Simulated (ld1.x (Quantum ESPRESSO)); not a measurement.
# Pseudopotential generation for hafnium: ultrasoft, PBEsol

Task: generate the file, and judge it by its errors in other configurations, its logarithmic derivatives, its ghosts and its cutoff.

Method: ld1.x (Quantum ESPRESSO) 7.5, PBEsol, scalar-relativistic.

## (1) The design

The settings as typed:

| Item | Value |
| --- | --- |
| element | hafnium (Hf, Z = 72) |
| type | ultrasoft |
| frozen core | [Kr] 4d10 |
| valence charge | 26 |
| reference configuration | 4f14 5s2 5p6 5d2 6s2 6p0 |
| partial waves | 5s (bound): rcut 1.45, rcutus 1.55 bohr; 6s (bound): rcut 1.45, rcutus 1.55 bohr; 5p (bound): rcut 1.75, rcutus 2.05 bohr; 6p (bound, empty): rcut 1.75, rcutus 2.05 bohr; 5d (bound): rcut 2.80, rcutus 3.25 bohr; 5d channel at 1.8 Ry: rcut 2.80, rcutus 3.25 bohr; 4f (bound): rcut 0.90, rcutus 1.10 bohr; 4f channel at -0.4 Ry: rcut 0.90, rcutus 1.10 bohr |
| local potential | all-electron potential smoothed inside 1.90 bohr (lloc = -1) |
| core correction | not asked for |
| augmentation charge | built from norm-conserving waves at rcut, not smoothed further |

The outer shells as boxes (Hund's rule for the drawing; the calculation is spin-unpolarised):

```
[Kr] core
4d [↑↓][↑↓][↑↓][↑↓][↑↓]
4f [↑↓][↑↓][↑↓][↑↓][↑↓][↑↓][↑↓]
5s [↑↓]
5p [↑↓][↑↓][↑↓]
5d [↑ ][↑ ][  ][  ][  ]
6s [↑↓]
6p [  ][  ][  ]
```

## (2) The generation run

Input file Hf.in:

```
 &input
   title='Hf', zed=72., rel=1, dft='PBESOL', iswitch=3,
   config='[Xe] 4f14 5d2 6s2 6p0',
   nld=4, rlderiv=3.55, eminld=-7.0, emaxld=5.0, deld=0.02
 /
 &inputp
   pseudotype=3, tm=.true., lloc=-1, rcloc=1.90,
   nlcc=.false.,
   file_pseudopw='Hf.UPF', file_wfcaegen='ae.wfc', file_wfcncgen='nc.wfc', file_beta='beta', file_chi='chi', file_wfcusgen='us.wfc'
 /
8
5S  1  0   2.00   0.00  1.45  1.55  0.0
6S  2  0   2.00   0.00  1.45  1.55  0.0
5P  2  1   6.00   0.00  1.75  2.05  0.0
6P  3  1   0.00   0.00  1.75  2.05  0.0
5D  3  2   2.00   0.00  2.80  3.25  0.0
5D  3  2   0.00   1.80  2.80  3.25  0.0
4F  4  3  14.00   0.00  0.90  1.10  0.0
4F  4  3   0.00  -0.40  0.90  1.10  0.0
 &test
   configts(1)='4f14 5s2 5p6 5d2 6s2 6p0'
 /
```

On the command line:

```bash
$ ld1.x < Hf.in > Hf.out
```

Output in Hf.out (without the banner and most projector matrices):

```text
     Program LD1 v.7.5
     --------------------------- All-electron run ----------------------------

     Hf
     scalar relativistic calculation

     atomic number is 72.00
     dft =PBESOL   lsd =0 sic =0 latt =0  beta=0.20 tr2=1.0E-14
     Exchange-correlation= PBESOL
                           (   1   4  10   8   0   0   0)
     mesh =1271 r(mesh) =  99.31870 a.u. xmin = -7.00 dx = 0.01250
     1 Ry =  13.60569312 eV, c = 137.03599908

     n l     nl                  e(Ry)          e(Ha)          e(eV)
     1 0     1S 1( 2.00)     -4796.7939     -2398.3969    -65263.7055
     2 0     2S 1( 2.00)      -820.3622      -410.1811    -11161.5962
     2 1     2P 1( 6.00)      -720.3752      -360.1876     -9801.2035
     3 0     3S 1( 2.00)      -186.9045       -93.4523     -2542.9654
     3 1     3P 1( 6.00)      -157.0399       -78.5200     -2136.6369
     4 0     4S 1( 2.00)       -37.6315       -18.8158      -512.0027
     4 1     4P 1( 6.00)       -27.8339       -13.9169      -378.6989
     3 2     3D 1(10.00)      -121.6905       -60.8453     -1655.6841
     5 0     5S 1( 2.00)        -4.9274        -2.4637       -67.0408
     5 1     5P 1( 6.00)        -2.6158        -1.3079       -35.5894
     4 2     4D 1(10.00)       -15.1783        -7.5891      -206.5111
     4 3     4F 1(14.00)        -1.2392        -0.6196       -16.8599
     5 2     5D 1( 2.00)        -0.1995        -0.0997        -2.7141
     6 0     6S 1( 2.00)        -0.3771        -0.1885        -5.1307
     6 1     6P 1( 0.00)        -0.1007        -0.0503        -1.3700

     final scf error:  6.9E-15 reached in  28 iterations

     Etot =  -30147.327533 Ry,  -15073.663767 Ha, -410175.286894 eV

     Ekin =   33034.001472 Ry,   16517.000736 Ha,  449450.486647 eV
     Encl =  -74387.071457 Ry,  -37193.535729 Ha,-1012087.666563 eV
     Eh   =   11811.775690 Ry,    5905.887845 Ha,  160707.395271 eV
     Exc  =    -606.033237 Ry,    -303.016619 Ha,   -8245.502249 eV

     normalization and overlap integrals

     s(1S/1S) =  1.000000  <r> =   0.0190  <r2> =    0.0005  r(max) =   0.0120
     s(2S/2S) =  1.000000  <r> =   0.0804  <r2> =    0.0076  r(max) =   0.0679
     s(2P/2P) =  1.000000  <r> =   0.0717  <r2> =    0.0063  r(max) =   0.0556
     s(3S/3S) =  1.000000  <r> =   0.2087  <r2> =    0.0498  r(max) =   0.1917
     s(3P/3P) =  1.000000  <r> =   0.2086  <r2> =    0.0504  r(max) =   0.1893
     s(4S/4S) =  1.000000  <r> =   0.4683  <r2> =    0.2477  r(max) =   0.4375
     s(4P/4P) =  1.000000  <r> =   0.4978  <r2> =    0.2820  r(max) =   0.4599
     s(3D/3D) =  1.000000  <r> =   0.1890  <r2> =    0.0419  r(max) =   0.1550
     s(5S/5S) =  1.000000  <r> =   1.1347  <r2> =    1.4492  r(max) =   1.0109
     s(5P/5P) =  1.000000  <r> =   1.3424  <r2> =    2.0513  r(max) =   1.1599
     s(4D/4D) =  1.000000  <r> =   0.5353  <r2> =    0.3325  r(max) =   0.4716
     s(4F/4F) =  1.000000  <r> =   0.6774  <r2> =    0.5955  r(max) =   0.4542
     s(5D/5D) =  1.000000  <r> =   2.5039  <r2> =    7.8670  r(max) =   1.6876
     s(6S/6S) =  1.000000  <r> =   3.4362  <r2> =   13.4643  r(max) =   2.8888
     s(6P/6P) =  1.000000  <r> =   5.0709  <r2> =   30.0624  r(max) =   4.0484

     ------------------------ End of All-electron run ------------------------

     --------------------- Generating US pseudopotential ---------------------

      Generating local potential from pseudized AE potential:
      Matching radius rcloc =   1.9000

      Local pseudo, rcloc= 1.912 Estimated cut-off energy=     6.86 Ry

      Wfc   5S  rcut= 1.453  Using Troullier-Martins method
      Wfc-us  5S rcutus= 1.566  Estimated cut-off energy=    21.56 Ry

      Wfc   6S  rcut= 1.453  Using Troullier-Martins method
      Wfc-us  6S rcutus= 1.566  Estimated cut-off energy=    40.43 Ry

      Wfc   5P  rcut= 1.730  Using Troullier-Martins method
      Wfc-us  5P rcutus= 2.061  Estimated cut-off energy=    19.98 Ry

      Wfc   6P  rcut= 1.730  Using Troullier-Martins method
      Wfc-us  6P rcutus= 2.061  Estimated cut-off energy=    36.60 Ry

      Wfc   5D  rcut= 2.782  Using Troullier-Martins method
      Wfc-us  5D rcutus= 3.233  Estimated cut-off energy=    11.11 Ry

      Wfc   5D  rcut= 2.782  Using Troullier-Martins method
      Wfc-us  5D rcutus= 3.233  Estimated cut-off energy=    10.63 Ry

      Wfc   4F  rcut= 0.903  Using Troullier-Martins method
      Wfc-us  4F rcutus= 1.103  Estimated cut-off energy=   131.21 Ry

      Wfc   4F  rcut= 0.903  Using Troullier-Martins method
      Wfc-us  4F rcutus= 1.103  Estimated cut-off energy=   145.56 Ry

     ------------------- End of pseudopotential generation -------------------

     [... the all-electron block is printed once more ...]


     Computing logarithmic derivative in   3.55055

       Warning: n=4, l=3 expected 0 nodes, found 1
       Setting wfc to zero for this iteration
       (This warning will only be printed once per wavefunction)

       Warning: n=3, l=1 expected 1 nodes, found 0
       Setting wfc to zero for this iteration
       (This warning will only be printed once per wavefunction)

       Zero norm: self consistency problem; state:  6 (l=  1, j=0.0)
     Computing logarithmic derivative in   3.55055
     Computing the partial wave expansion
     R is outside the sphere for l=    0 j= 0.00
     R is outside the sphere for l=    0 j= 0.00
     R is outside the sphere for l=    1 j= 0.00
     R is outside the sphere for l=    1 j= 0.00
     R is outside the sphere for l=    2 j= 0.00
     R is outside the sphere for l=    2 j= 0.00
     R is outside the sphere for l=    3 j= 0.00
     R is outside the sphere for l=    3 j= 0.00

     ---------------------- Testing the pseudopotential ----------------------

     Hf
     scalar relativistic calculation

     atomic number is 72.00   valence charge is 26.00
     dft =PBESOL   lsd =0 sic =0 latt =0  beta=0.20 tr2=1.0E-14
     mesh =1271 r(mesh) =  99.31870 xmin = -7.00 dx = 0.01250

     n l     nl             e AE (Ry)        e PS (Ry)    De AE-PS (Ry)
     4 3     4F   1(14.00)       -1.23918       -1.38965        0.15047  !
     1 0     5S   1( 2.00)       -4.92741       -5.04133        0.11392  !
     2 1     5P   1( 6.00)       -2.61577       -2.72293        0.10716  !
     3 2     5D   1( 2.00)       -0.19948       -0.27511        0.07563  !
     2 0     6S   1( 2.00)       -0.37710       -0.32050       -0.05659  !
     3 1     6P   1( 0.00)       -0.10069       -0.10069        0.00000

     eps = 9.0E-15  iter = 40

     Etot =  -30147.327533 Ry,  -15073.663767 Ha, -410175.286894 eV
     Etotps =  -600.518287 Ry,    -300.259144 Ha,   -8170.467534 eV

     Ekin =     159.236441 Ry,      79.618220 Ha,    2166.522149 eV
     Encl =   -1280.241501 Ry,    -640.120751 Ha,  -17418.572992 eV
     Ehrt =     569.007643 Ry,     284.503821 Ha,    7741.743375 eV
     Ecxc =     -49.865592 Ry,     -24.932796 Ha,    -678.455943 eV
     Epseu=       1.344722 Ry,       0.672361 Ha,      18.295877 eV

     ---------------------- End of pseudopotential test ----------------------
```

It took 5.1 s on 1 thread of Neoverse-V1, shared host. This counts the later configuration tests of the new file too.

All-electron and pseudo partial waves u(r) = r·R(r), from the program's wave files:

```csv
r (bohr),6p AE,6p PS,4f AE,4f PS
0.163,-0.0743,-0.0309,0.4348,0.0092
0.325,0.0927,-0.1119,1.0965,0.1154
0.488,0.0757,-0.2160,1.2255,0.3927
0.650,-0.0520,-0.3073,1.0842,0.6969
0.813,-0.1535,-0.3578,0.8854,0.8062
0.975,-0.1949,-0.3539,0.7036,0.7020
1.138,-0.1860,-0.2997,0.5526,0.5526
1.300,-0.1440,-0.2138,0.4334,0.4334
1.463,-0.0832,-0.1166,0.3396,0.3396
1.625,-0.0147,-0.0255,0.2671,0.2671
1.788,0.0554,0.0539,0.2104,0.2104
1.950,0.1224,0.1224,0.1666,0.1666
2.113,0.1847,0.1847,0.1323,0.1323
2.275,0.2405,0.2405,0.1056,0.1056
2.438,0.2903,0.2903,0.0845,0.0845
2.600,0.3333,0.3333,0.0680,0.0680
2.763,0.3703,0.3703,0.0548,0.0548
2.925,0.4012,0.4012,0.0443,0.0443
3.088,0.4267,0.4267,0.0359,0.0359
3.250,0.4469,0.4469,0.0292,0.0292
3.413,0.4624,0.4624,0.0238,0.0238
3.575,0.4736,0.4736,0.0194,0.0194
3.738,0.4809,0.4809,0.0159,0.0159
3.900,0.4848,0.4848,0.0130,0.0130
4.063,0.4856,0.4856,0.0106,0.0106
4.225,0.4837,0.4837,0.0087,0.0087
```

## (3) Testing the new file in other configurations

Input file Hf.test.in:

```
 &input
   title='Hf', zed=72., rel=1, dft='PBESOL', iswitch=2,
   config='[Xe] 4f14 5d2 6s2 6p0'
 /
 &test
   file_pseudo='Hf.UPF', nconf=8,
   configts(1)='4f14 5s2 5p6 5d2 6s2 6p0',
   configts(2)='4f14 5s2 5p6 5d2 6s1 6p0',
   configts(3)='4f14 5s2 5p6 5d2 6s0 6p0',
   configts(4)='4f14 5s2 5p6 5d1 6s0 6p0',
   configts(5)='4f14 5s2 5p6 5d2 6s0 6p2',
   configts(6)='4f14 5s2 5p6 5d0 6s0 6p0',
   configts(7)='4f13 5s2 5p6 5d3 6s1 6p0',
   configts(8)='4f13 5s2 5p6 5d3 6s2 6p0'
 /
```

On the command line:

```bash
$ ld1.x < Hf.test.in > Hf.test.out
```

Hf.test.out, the pseudopotential blocks, each with the warnings that came before it:

```text
     Warning: n=3, l=1 expected 1 nodes, found 0
     Warning: n=4, l=3 expected 0 nodes, found 1
     ---------------------- Testing the pseudopotential ----------------------

     Hf
     scalar relativistic calculation

     atomic number is 72.00   valence charge is 26.00
     dft =PBESOL   lsd =0 sic =0 latt =0  beta=0.20 tr2=1.0E-14
     mesh =1271 r(mesh) =  99.31870 xmin = -7.00 dx = 0.01250

     n l     nl             e AE (Ry)        e PS (Ry)    De AE-PS (Ry)
     4 3     4F   1(14.00)       -1.23918       -1.38965        0.15047  !
     1 0     5S   1( 2.00)       -4.92741       -5.04133        0.11392  !
     2 1     5P   1( 6.00)       -2.61577       -2.72293        0.10716  !
     3 2     5D   1( 2.00)       -0.19948       -0.27511        0.07563  !
     2 0     6S   1( 2.00)       -0.37710       -0.32050       -0.05659  !
     3 1     6P   1( 0.00)       -0.10069       -0.10069        0.00000

     eps = 7.0E-15  iter = 60

     Etot =  -30147.327533 Ry,  -15073.663767 Ha, -410175.286894 eV
     Etotps =  -600.518287 Ry,    -300.259144 Ha,   -8170.467533 eV

     Ekin =     159.236441 Ry,      79.618220 Ha,    2166.522150 eV
     Encl =   -1280.241501 Ry,    -640.120751 Ha,  -17418.572992 eV
     Ehrt =     569.007643 Ry,     284.503821 Ha,    7741.743375 eV
     Ecxc =     -49.865592 Ry,     -24.932796 Ha,    -678.455943 eV
     Epseu=       1.344722 Ry,       0.672361 Ha,      18.295877 eV

     ---------------------- End of pseudopotential test ----------------------

     Warning: convergence not achieved
     ---------------------- Testing the pseudopotential ----------------------

     Hf
     [...]
     n l     nl             e AE (Ry)        e PS (Ry)    De AE-PS (Ry)
     4 3     4F   1(14.00)       -1.75026       -1.86643        0.11616  !
     1 0     5S   1( 2.00)       -5.43843       -5.51715        0.07872  !
     2 1     5P   1( 6.00)       -3.12754       -3.19962        0.07208  !
     3 2     5D   1( 2.00)       -0.67976       -0.73006        0.05030  !
     2 0     6S   1( 1.00)       -0.80898       -0.70943       -0.09955  !
     3 1     6P   1( 0.00)       -0.46543       -0.46543        0.00000

     eps = 1.7E-12  iter =201

     Etot =  -30146.738930 Ry,  -15073.369465 Ha, -410167.278537 eV
     Etotps =  -600.006198 Ry,    -300.003099 Ha,   -8163.500197 eV
     dEtot_ae =       0.588603 Ry
     dEtot_ps =       0.512090 Ry,   Delta E=       0.076514 Ry

     [...]
     ---------------------- End of pseudopotential test ----------------------

     Warning: convergence not achieved
     ---------------------- Testing the pseudopotential ----------------------

     Hf
     [...]
     n l     nl             e AE (Ry)        e PS (Ry)    De AE-PS (Ry)
     4 3     4F   1(14.00)       -2.34716       -2.41373        0.06657  !
     1 0     5S   1( 2.00)       -6.03507       -6.06406        0.02899  !
     2 1     5P   1( 6.00)       -3.72237       -3.74594        0.02357  !
     3 2     5D   1( 2.00)       -1.22693       -1.23913        0.01220  !
     2 0     6S   1( 0.00)       -1.27842       -1.11429       -0.16413  !
     3 1     6P   1( 0.00)       -0.87096       -0.87096        0.00000

     eps = 5.9E-10  iter =201

     Etot =  -30145.698005 Ry,  -15072.849003 Ha, -410153.116035 eV
     Etotps =  -599.094629 Ry,    -299.547314 Ha,   -8151.097673 eV
     dEtot_ae =       1.629528 Ry
     dEtot_ps =       1.423658 Ry,   Delta E=       0.205870 Ry

     [...]
     ---------------------- End of pseudopotential test ----------------------

     Warning: convergence not achieved
     ---------------------- Testing the pseudopotential ----------------------

     Hf
     [...]
     n l     nl             e AE (Ry)        e PS (Ry)    De AE-PS (Ry)
     4 3     4F   1(14.00)       -3.24803       -3.31957        0.07155  !
     1 0     5S   1( 2.00)       -6.93224       -6.96767        0.03544  !
     2 1     5P   1( 6.00)       -4.59757       -4.62723        0.02965  !
     3 2     5D   1( 1.00)       -1.99168       -1.99217        0.00049
     2 0     6S   1( 0.00)       -1.89303       -1.67273       -0.22030  !
     3 1     6P   1( 0.00)       -1.40130       -0.42039       -0.98091  !

     eps = 1.2E-08  iter =201

     Etot =  -30144.097638 Ry,  -15072.048819 Ha, -410131.341933 eV
     Etotps =  -597.484498 Ry,    -298.742249 Ha,   -8129.190725 eV
     dEtot_ae =       3.229895 Ry
     dEtot_ps =       3.033789 Ry,   Delta E=       0.196106 Ry

     [...]
     ---------------------- End of pseudopotential test ----------------------

     Warning: convergence not achieved
     ---------------------- Testing the pseudopotential ----------------------

     Hf
     [...]
     n l     nl             e AE (Ry)        e PS (Ry)    De AE-PS (Ry)
     4 3     4F   1(14.00)       -1.44896       -1.53528        0.08632  !
     1 0     5S   1( 2.00)       -5.13826       -5.20839        0.07014  !
     2 1     5P   1( 6.00)       -2.82517       -2.89383        0.06866  !
     3 2     5D   1( 2.00)       -0.36649       -0.42253        0.05604  !
     2 0     6S   1( 0.00)       -0.49856       -0.42094       -0.07761  !
     3 1     6P   1( 2.00)       -0.19349       -0.18049       -0.01300  !

     eps = 8.9E-09  iter =201

     Etot =  -30146.745438 Ry,  -15073.372719 Ha, -410167.367092 eV
     Etotps =  -600.040740 Ry,    -300.020370 Ha,   -8163.970171 eV
     dEtot_ae =       0.582095 Ry
     dEtot_ps =       0.477547 Ry,   Delta E=       0.104547 Ry

     [...]
     ---------------------- End of pseudopotential test ----------------------

     Warning: convergence not achieved
     ---------------------- Testing the pseudopotential ----------------------

     Hf
     [...]
     n l     nl             e AE (Ry)        e PS (Ry)    De AE-PS (Ry)
     4 3     4F   1(14.00)       -4.26135       -4.29252        0.03117  !
     1 0     5S   1( 2.00)       -7.93389       -7.93491        0.00102
     2 1     5P   1( 6.00)       -5.56900       -5.56784       -0.00115
     3 2     5D   1( 0.00)       -2.84671       -2.79306       -0.05365  !
     2 0     6S   1( 0.00)       -2.56734       -2.25856       -0.30878  !
     3 1     6P   1( 0.00)       -1.98727       -1.98727        0.00000

     eps = 7.0E-08  iter =201

     Etot =  -30141.685359 Ry,  -15070.842680 Ha, -410098.521206 eV
     Etotps =  -595.094364 Ry,    -297.547182 Ha,   -8096.671299 eV
     dEtot_ae =       5.642174 Ry
     dEtot_ps =       5.423923 Ry,   Delta E=       0.218251 Ry

     [...]
     ---------------------- End of pseudopotential test ----------------------
```

2 tests gave no usable energy difference (4f13 5s2 5p6 5d3 6s1 6p0; 4f13 5s2 5p6 5d3 6s2 6p0); the test run stopped with "negative rho".

Energies count from the reference configuration 4f14 5s2 5p6 5d2 6s2 6p0; the error is all-electron less pseudo. A star marks tests that logged a warning.

```csv
valence configuration,charge,ΔE all-electron (eV),error AE − PS (meV)
4f14 5s2 5p6 5d2 6s1 6p0 *,+1,8.008,+1041
4f14 5s2 5p6 5d2 6s0 6p0 *,+2,22.171,+2801
4f14 5s2 5p6 5d1 6s0 6p0 *,+3,43.945,+2668
4f14 5s2 5p6 5d2 6s0 6p2 *,0,7.920,+1422
4f14 5s2 5p6 5d0 6s0 6p0 *,+4,76.766,+2969
```

## (4) Does it scatter like the atom?

Taken from the files of the generation run. The phase is arctan(r·u′/u) with u = r·R, unwrapped, with energies in Ry. A pole is an energy at which the radial function vanishes at the test radius. The pseudo phase is shifted by a multiple of π to meet the all-electron one at the reference energy. Levels narrower than the energy grid can be missing from the poles. Left out: p, where the overlap operator is not positive , so their phases aren't trusted. The last column is the largest difference on the grid between −1 and +1 Ry.

```tsv
channel	radius (bohr)	reference (Ry)	poles AE	poles PS	window around the reference with phases within 0.05 rad (Ry)	largest difference near zero (rad)
s	3.55	-0.38	-4.93, 0.48	-5.05, -2.65, 0.97	not even at the reference energy	0.495
d	3.55	-0.20	0.04, 3.22	-0.01	not even at the reference energy	0.556
f	3.55	-1.24	-1.22, 2.27	-1.39, 2.19	not even at the reference energy	0.140
```

Phases (rad) along the scan:

```csv
E (Ry),d AE,d PS,f AE,f PS
-7.00,1.464,1.464,1.468,1.468
-6.48,1.460,1.460,1.464,1.464
-5.96,1.455,1.455,1.460,1.459
-5.44,1.449,1.450,1.455,1.455
-4.92,1.443,1.443,1.450,1.449
-4.40,1.435,1.436,1.443,1.443
-3.88,1.426,1.427,1.436,1.435
-3.36,1.415,1.417,1.427,1.427
-2.84,1.401,1.403,1.417,1.416
-2.32,1.382,1.385,1.403,1.402
-1.80,1.354,1.359,1.386,1.384
-1.28,1.306,1.312,1.352,-1.778
-0.76,1.188,1.182,-1.814,-1.819
-0.24,-0.619,-1.175,-1.875,-1.883
0.28,-1.724,-1.697,-2.007,-2.030
0.80,-1.985,-1.817,-2.513,-2.654
1.32,-2.991,-1.959,-4.159,-4.257
1.84,-4.324,-2.274,-4.589,-4.615
2.36,-4.572,-3.262,-4.733,-4.750
2.88,-4.670,-4.151,-4.845,-4.867
3.40,-4.732,-4.424,-5.052,-5.118
3.92,-4.788,-4.538,-6.450,-6.812
4.44,-4.857,-4.601,-7.570,-7.603
4.96,-4.995,-4.643,-7.737,-7.746
```

## (5) Cutoff and ghost test in a Bessel basis

A separate test, outside the generator: the pseudo-atom's Hamiltonian at the reference potential is diagonalised in spherical Bessel functions j_l(qr) that vanish at 20 bohr, with q² up to the cutoff.

Even at 400 Ry an occupied level stays 680 mRy from its reference, so no cutoffs are read; the levels have long settled, so the basis size isn't the cause: the level found isn't the valence state, or the test fails for this file. The basis also finds an s level at -1.39 Ry, a d level at -1.12 Ry, below the valence levels, which may be a ghost. The overlap operator is not positive in p (lowest eigenvalue -0.069), so the test is not defined there. The ghost test is not conclusive.

## (6) Summary of results

```
                                                quantity                                                                                       value
                                                 cutoffs                                                                              not determined
                                            bound ghosts                                                                              not determined
                       largest miss of a reference level                                                                               2047 meV (4f)
                            largest test error (AE − PS)  +2969 meV, for 4f14 5s2 5p6 5d0 6s0 6p0 (one of 6 tests with a warning) (2 tests unsolved)
largest phase difference near zero energy, channels read                                                                                   0.556 rad
         lowest eigenvalue of the overlap (Bessel basis)                                                                                  -0.069 (p)
```

In words: The overlap operator is not positive definite in p, so a plane-wave run would break down once the basis is large enough. Already in the reference configuration the 4f level is off by 2047 meV. The worst unpolarised test, 4f14 5s2 5p6 5d0 6s0 6p0, is off by 2969 meV on 76.8 eV; by total energies transferability rates as poor. That test lies far up in energy; among those under 40 eV, nearer to bonding, the largest error is 2801 meV. The test run broke off, so the later configurations were never tried; the verdict rests on few tests. Even at 400 Ry an occupied level stays 680 mRy from its reference, so no cutoffs are read; the levels have long settled, so the basis size isn't the cause: the level found isn't the valence state, or the test fails for this file. The basis also finds an s level at -1.39 Ry, a d level at -1.12 Ry, below the valence levels, which may be a ghost. Ghosts could not be judged. Of the channels read, d scatters worst near zero energy, by up to 0.56 rad. The pseudo curves have a pole with no partner nearby in the atom's: s at -2.65 Ry. These are tests on the free atom; a crystal test is still owed.
